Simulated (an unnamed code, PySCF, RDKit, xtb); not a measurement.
# NbNHCl3: ranking a sample of isomers, part 2 of 2

A sample of isomers of NbNHCl3 is drawn. Aim: find which of them has the lowest free energy at 298.15 K, then its properties. The sample is small against all isomers, and the most stable one of this formula need not be in it. One structure proposed beforehand is put among the starts (marked given), to see whether the search confirms or beats it.

xtb, the unnamed code and PySCF; isolated molecules.

**13. Density, orbitals and dipole (PBE0/def2-TZVPD)**

The input, input.yaml:

```yaml
crystal:
  periodic: [false, false, false]
  atoms:
    - symbol: Cl
      position_ang: [1.808490, -1.587121, 0.477194]
    - symbol: Cl
      position_ang: [-1.477162, -1.346019, -1.414691]
    - symbol: Cl
      position_ang: [1.054105, 1.478154, -1.636285]
    - symbol: N
      position_ang: [-0.546867, 0.567003, 1.027858]
    - symbol: Nb
      position_ang: [0.180735, -0.191907, -0.332490]
    - symbol: H
      position_ang: [-0.977200, 1.015889, 1.832415]
basis:
  gaussian: {orbitals: def2-TZVPD}
output: {forces: true, orbitals: {seedname: orbitals}}
hamiltonian: {xc: pbe0}
total_charge: 0
```

Launch:

```
$ dft run input.yaml --threads 2 --pin off --max-ram 5220MiB --events-out events.jsonl --progress --plain --runs-dir runs
```

The program printed, shortened:

```text
Warning: RAYON_NUM_THREADS=2 ignored (pool sized by the plan → 2); use --threads N
Functional definition: PBE0
  name "PBE0"
[...]
1525 factors; their error is unknown
[...]
mean field -40618.68694624 eV, -1492.7092129393 hartree, gradient 1.0e-5 eV, S^2 0.000000; 0 other end points of the search recorded, 0 dependent functions left out
[...]
reference -40618.68700814 eV, -1492.7092152142 hartree; 36, 36 occupied and 188, 188 virtual orbitals, 1525 factors
Total energy: -40618.68700814 eV, -1492.7092152142 hartree
Atom 0 at     1.808490    -1.587121     0.477194 Å, force    -0.092778     0.079071    -0.050310 eV/Å
Atom 1 at    -1.477162    -1.346019    -1.414691 Å, force     0.097593     0.064823     0.059211 eV/Å
Atom 2 at     1.054105     1.478154    -1.636285 Å, force    -0.048787    -0.098431     0.072013 eV/Å
Atom 3 at    -0.546867     0.567003     1.027858 Å, force    -0.188198     0.196248     0.351790 eV/Å
Atom 4 at     0.180735    -0.191907    -0.332490 Å, force     0.118146    -0.122753    -0.219535 eV/Å
Atom 5 at    -0.977200     1.015889     1.832415 Å, force     0.114024    -0.118959    -0.213169 eV/Å
Dipole moment:    -0.143987     0.150149     0.269147 e Å
```

It took 11 s on 2 threads of Arm Neoverse V2, shared host; peak memory 0.75 GiB.

**14. Frequencies after a tight-binding relaxation (GFN2-xTB)**

The input, start.xyz:

```xyz
6
c661a
Cl     1.808490    -1.587121     0.477194
Cl    -1.477162    -1.346019    -1.414691
Cl     1.054105     1.478154    -1.636285
N     -0.546867     0.567003     1.027858
Nb     0.180735    -0.191907    -0.332490
H     -0.977200     1.015889     1.832415
```

Launch:

```
$ xtb start.xyz --gfn 2 --ohess tight
```

The program printed, shortened:

```text
* xtb version 6.7.1
[...]
          :  # basis functions                  45          :
[...]
          :  # electrons                        32          :
[...]
          :  Hamiltonian                  GFN2-xTB          :
[...]
          :  net charge                          0          :
          :  unpaired electrons                  0          :
[...]
   *** convergence criteria satisfied after 29 iterations ***
[...]
   *** GEOMETRY OPTIMIZATION CONVERGED AFTER 5 ITERATIONS ***
[...]
   *** convergence criteria satisfied after 3 iterations ***
[...]
         ::                     SUMMARY                     ::
         :::::::::::::::::::::::::::::::::::::::::::::::::::::
         :: total energy             -19.110276096684 Eh    ::
         :: gradient norm              0.000268738315 Eh/a0 ::
         :: HOMO-LUMO gap              3.053790578016 eV    ::
         ::.................................................::
         :: SCC energy               -19.176691899171 Eh    ::
         :: -> isotropic ES            0.025613371749 Eh    ::
         :: -> anisotropic ES         -0.001139308005 Eh    ::
         :: -> anisotropic XC         -0.004320176621 Eh    ::
         :: -> dispersion             -0.006666091407 Eh    ::
         :: repulsion energy           0.066415802487 Eh    ::
         :: add. restraining           0.000000000000 Eh    ::
         :: total charge              -0.000000000000 e     ::
         :::::::::::::::::::::::::::::::::::::::::::::::::::::
[...]
        16        2.0000           -0.4304188             -11.7123 (HOMO)
        17                         -0.3181938              -8.6585 (LUMO)
[...]
     #   Z          covCN         q      C6AA      α(0)
     1  17          0.768    -0.088   101.717    15.428
     2  17          0.768    -0.088   101.717    15.428
     3  17          0.768    -0.088   101.717    15.428
     4   7          1.644    -0.267    27.517     7.736
     5  41          3.089     0.294   360.320    40.047
     6   1          0.861     0.237     0.935     1.514
[...]
          | TOTAL ENERGY              -19.110276097106 Eh   |
          | TOTAL ENTHALPY            -19.085172372208 Eh   |
          | TOTAL FREE ENERGY         -19.127474377852 Eh   |
          | GRADIENT NORM               0.000268814809 Eh/α |
[...]
```

**15. Electronic excitations (TD-PBE0/def2-SVPD)**

An in-house driver calls PySCF's response routines at TD-PBE0/def2-SVPD; it has no typed input.

The program printed:

```text
coarse grid: 34712 points
cycle   1  E = -1489.4779661411  dE = -4.210e+00  |g| = 3.365e+00  |ddm| = 6.496e+00
cycle   2  E = -1485.8640975234  dE =  3.614e+00  |g| = 4.851e+00  |ddm| = 7.684e+00
cycle   3  E = -1491.9858959214  dE = -6.122e+00  |g| = 8.312e-01  |ddm| = 5.200e+00
cycle   4  E = -1492.1651494194  dE = -1.793e-01  |g| = 2.302e-01  |ddm| = 1.292e+00
cycle   5  E = -1492.1756087566  dE = -1.046e-02  |g| = 1.057e-01  |ddm| = 3.125e-01
cycle   6  E = -1492.1766649425  dE = -1.056e-03  |g| = 7.557e-02  |ddm| = 1.315e-01
cycle   7  E = -1492.1781050250  dE = -1.440e-03  |g| = 5.279e-03  |ddm| = 7.349e-02
cycle   8  E = -1492.1781113562  dE = -6.331e-06  |g| = 1.013e-03  |ddm| = 1.067e-02
final grid: 66008 points
cycle   9  E = -1492.1780174050  dE = -1.009e-07  |g| = 9.248e-04  |ddm| = 4.031e-03
cycle  10  E = -1492.1780173149  dE =  9.003e-08  |g| = 1.123e-03  |ddm| = 2.886e-03
cycle  11  E = -1492.1780175040  dE = -1.891e-07  |g| = 7.126e-04  |ddm| = 1.624e-03
cycle  12  E = -1492.1780176191  dE = -1.150e-07  |g| = 5.220e-05  |ddm| = 5.455e-04
cycle  13  E = -1492.1780176198  dE = -7.349e-10  |g| = 1.116e-05  |ddm| = 6.715e-05
converged SCF energy = -1492.1780176198

Static polarisability (au): isotropic 90.446, principal 85.083 93.127 93.129

Singlet excitations
state   eV       nm        f      main configurations
  1   4.2571    291.2   0.00000   H->L+1 0.43, H-1->L 0.43
  2   4.4072    281.3   0.00255   H->L 0.42, H-1->L+1 0.42
  3   4.4073    281.3   0.00255   H-1->L 0.42, H->L+1 0.42
  4   4.4839    276.5   0.00740   H-1->L+1 0.41, H->L 0.41
  5   5.3358    232.4   0.01909   H-2->L 0.83
  6   5.3359    232.4   0.01909   H-2->L+1 0.83
  7   5.5807    222.2   0.00000   H-3->L 0.38, H-4->L+1 0.38
  8   5.5969    221.5   0.00022   H-5->L 0.70, H-5->L+1 0.11

Triplet excitations (Tamm-Dancoff, eV): 3.9752 4.0891 4.0892
```

The roots found:

| excited state | energy (eV) | strength |
| --- | --- | --- |
| 1 | 4.257 | 0.0000 |
| 2 | 4.407 | 0.0026 |
| 3 | 4.407 | 0.0026 |
| 4 | 4.484 | 0.0074 |
| 5 | 5.336 | 0.0191 |
| 6 | 5.336 | 0.0191 |
| 7 | 5.581 | 0.0000 |
| 8 | 5.597 | 0.0002 |

**16. The cation at the same geometry (PBE0/def2-TZVPD)**

The input, input.yaml:

```yaml
crystal:
  periodic: [false, false, false]
  atoms:
    - {symbol: Cl, position_ang: [1.808490, -1.587121, 0.477194]}
    - {symbol: Cl, position_ang: [-1.477162, -1.346019, -1.414691]}
    - {symbol: Cl, position_ang: [1.054105, 1.478154, -1.636285]}
    - {symbol: N, position_ang: [-0.546867, 0.567003, 1.027858]}
    - {symbol: Nb, position_ang: [0.180735, -0.191907, -0.332490]}
    - {symbol: H, position_ang: [-0.977200, 1.015889, 1.832415]}
basis:
  gaussian:
    orbitals: def2-TZVPD
total_charge: 1
magnetization:
  spin_polarized: true
  initial_magnetization: 1
hamiltonian:
  xc: {name: PBE0}
```

Launch:

```
$ dft run input.yaml --threads 2 --pin off --max-ram 5220MiB --events-out events.jsonl --progress --plain --runs-dir runs
```

The program printed:

```text
Warning: RAYON_NUM_THREADS=2 ignored (pool sized by the plan → 2); use --threads N
[... 2 set-up lines as earlier in the session ...]
  parameter a = 0.25
  parameter kappa = 0.804
  parameter beta = 0.06672455060314922
  exchange = (1 - a)*pbe_x(kappa = kappa, mu = beta*pi^2/3) + a*exact_x
  correlation = pbe_c(beta = beta)
1525 factors; their error is unknown
mean field evaluation 1: about -40591.8909 eV, gradient 6.3e1 eV
mean field evaluation 2: about -40493.2964 eV, gradient 1.3e2 eV
mean field evaluation 4: about -40605.4436 eV, gradient 1.9e1 eV
mean field evaluation 8: about -40607.4979 eV, gradient 5.3e0 eV
mean field evaluation 16: about -40608.0828 eV, gradient 2.6e-1 eV
mean field evaluation 32: about -40608.0866 eV, gradient 8.1e-6 eV
mean field evaluation 64: about -40608.0866 eV, gradient 1.2e-2 eV
mean field -40608.08662320 eV, -1492.3196582529 hartree, gradient 3.3e-6 eV, S^2 0.773301; 10 other end points of the search recorded, 0 dependent functions left out
reference -40608.08666709 eV, -1492.3196598658 hartree; 36, 35 occupied and 188, 189 virtual orbitals, 1525 factors
Total energy: -40608.08666709 eV, -1492.3196598658 hartree
```

Wall time 4 min (2 threads of Arm Neoverse V2, shared host); peak memory 1.4 GiB.

Difference from the parent: 10.60 eV.

**17. The anion at the same geometry (PBE0/def2-TZVPD)**

The input, input.yaml:

```yaml
crystal:
  periodic: [false, false, false]
  atoms:
    - symbol: Cl
      position_ang: [1.808490, -1.587121, 0.477194]
    - symbol: Cl
      position_ang: [-1.477162, -1.346019, -1.414691]
    - symbol: Cl
      position_ang: [1.054105, 1.478154, -1.636285]
    - symbol: "N"
      position_ang: [-0.546867, 0.567003, 1.027858]
    - symbol: Nb
      position_ang: [0.180735, -0.191907, -0.332490]
    - symbol: H
      position_ang: [-0.977200, 1.015889, 1.832415]
basis:
  gaussian:
    orbitals: def2-TZVPD
total_charge: -1
magnetization:
  spin_polarized: true
  initial_magnetization: 1
hamiltonian:
  xc: pbe0
scf:
  lower_state_search: "off"
```

Launch:

```
$ dft run input.yaml --threads 2 --pin off --max-ram 5220MiB --events-out events.jsonl --progress --plain --runs-dir runs
```

The program printed, shortened:

```text
Warning: RAYON_NUM_THREADS=2 ignored (pool sized by the plan → 2); use --threads N
[... 2 set-up lines as earlier in the session ...]
[...]
1525 factors; their error is unknown
[...]
mean field -40619.94525574 eV, -1492.7554549608 hartree, gradient 2.4e-6 eV, S^2 0.754760; 0 other end points of the search recorded, 0 dependent functions left out
reference -40619.94530782 eV, -1492.7554568747 hartree; 37, 36 occupied and 187, 188 virtual orbitals, 1525 factors
Total energy: -40619.94530782 eV, -1492.7554568747 hartree
Checks for a lower state left out: stability, starts, cluster_reference, orbital_swaps, neighbouring_geometries, increment
```

It took 21 s on 2 threads of Arm Neoverse V2, shared host; peak memory 0.97 GiB.

Parent less the species with the added electron: 1.26 eV.

**18. The triplet at the same geometry (PBE0/def2-TZVPD)**

Edit input.yaml of step 17 so:

```diff
@@ -9,3 +9,3 @@
       position_ang: [1.054105, 1.478154, -1.636285]
-    - symbol: "N"
+    - symbol: N
       position_ang: [-0.546867, 0.567003, 1.027858]
@@ -18,9 +18,6 @@
     orbitals: def2-TZVPD
-total_charge: -1
 magnetization:
   spin_polarized: true
-  initial_magnetization: 1
+  initial_magnetization: 2
 hamiltonian:
-  xc: pbe0
-scf:
-  lower_state_search: "off"
+  xc: {name: PBE0}
```

Launch:

```
$ dft run input.yaml --threads 2 --pin off --max-ram 5220MiB --events-out events.jsonl --progress --plain --runs-dir runs
```

The program printed, shortened:

```text
Warning: RAYON_NUM_THREADS=2 ignored (pool sized by the plan → 2); use --threads N
[... 7 set-up lines as earlier in the session ...]
1525 factors; their error is unknown
mean field evaluation 1: about -40602.1053 eV, gradient 5.3e1 eV
mean field evaluation 2: about -40519.5849 eV, gradient 1.2e2 eV
mean field evaluation 4: about -40612.2603 eV, gradient 1.7e1 eV
mean field evaluation 8: about -40614.5241 eV, gradient 6.3e0 eV
mean field evaluation 16: about -40614.8825 eV, gradient 1.7e-1 eV
mean field evaluation 32: about -40614.8855 eV, gradient 2.4e-5 eV
mean field -40614.88554695 eV, -1492.5695140922 hartree, gradient 7.9e-6 eV, S^2 2.008381; 6 other end points of the search recorded, 0 dependent functions left out
reference -40614.88561117 eV, -1492.5695164523 hartree; 37, 35 occupied and 187, 189 virtual orbitals, 1525 factors
Total energy: -40614.88561117 eV, -1492.5695164523 hartree
```

Wall time 82 s (2 threads of Arm Neoverse V2, shared host); peak memory 1.4 GiB.

It lies 3.80 eV above the singlet.

**19. What came out**

The summary covers parts 1 to 2.

| quantity | value |
| --- | --- |
| lowest structure found | [NH]=[Nb]([Cl])([Cl])[Cl], singlet, C3v |
| next finalist | [NH]=[Nb]([Cl])([Cl])[Cl], triplet, 72.8 kcal/mol higher in G |
| share at equilibrium, among the finalists | 100.0 % |
| funnel | 6 starts, 1 minima at GFN2-xTB, 2 screening runs, 2 relaxed, 2 ranked |
| harmonic wavenumbers, lowest and highest (PBE0-D4/def2-SVP) | 100 and 3654 cm⁻¹ |
| rotational constants, same geometry | 0.04919, 0.04919, 0.03295 cm⁻¹ |
| dipole moment (PBE0/def2-TZVPD) | 1.63 D |
| HOMO energy (PBE0/def2-TZVPD) | -8.86 eV |
| LUMO energy (PBE0/def2-TZVPD) | -2.89 eV |
| HOMO–LUMO gap (PBE0/def2-TZVPD) | 5.97 eV |
| lowest excitation (TD-PBE0/def2-SVPD) | 4.26 eV (f = 0.000) |
| lowest triplet excitation, same level, Tamm-Dancoff | 3.98 eV |
| vertical ionisation energy | 10.60 eV |
| vertical electron affinity | 1.26 eV |
| vertical triplet less singlet | +3.80 eV |

The lowest structure found is `[NH]=[Nb]([Cl])([Cl])[Cl]`. Spin-orbit coupling, which matters for elements this heavy, is left out. The structure proposed beforehand is the winner. The search is not exhaustive (a finite list of starts, one conformer a finalist), so a lower isomer can't be ruled out. Only 1 drawn pattern was tried, so whole families of isomers are missing, and the result ranks this sample alone. The lowest isomer need not be the one that is made and kept in a bottle, which depends on barriers.
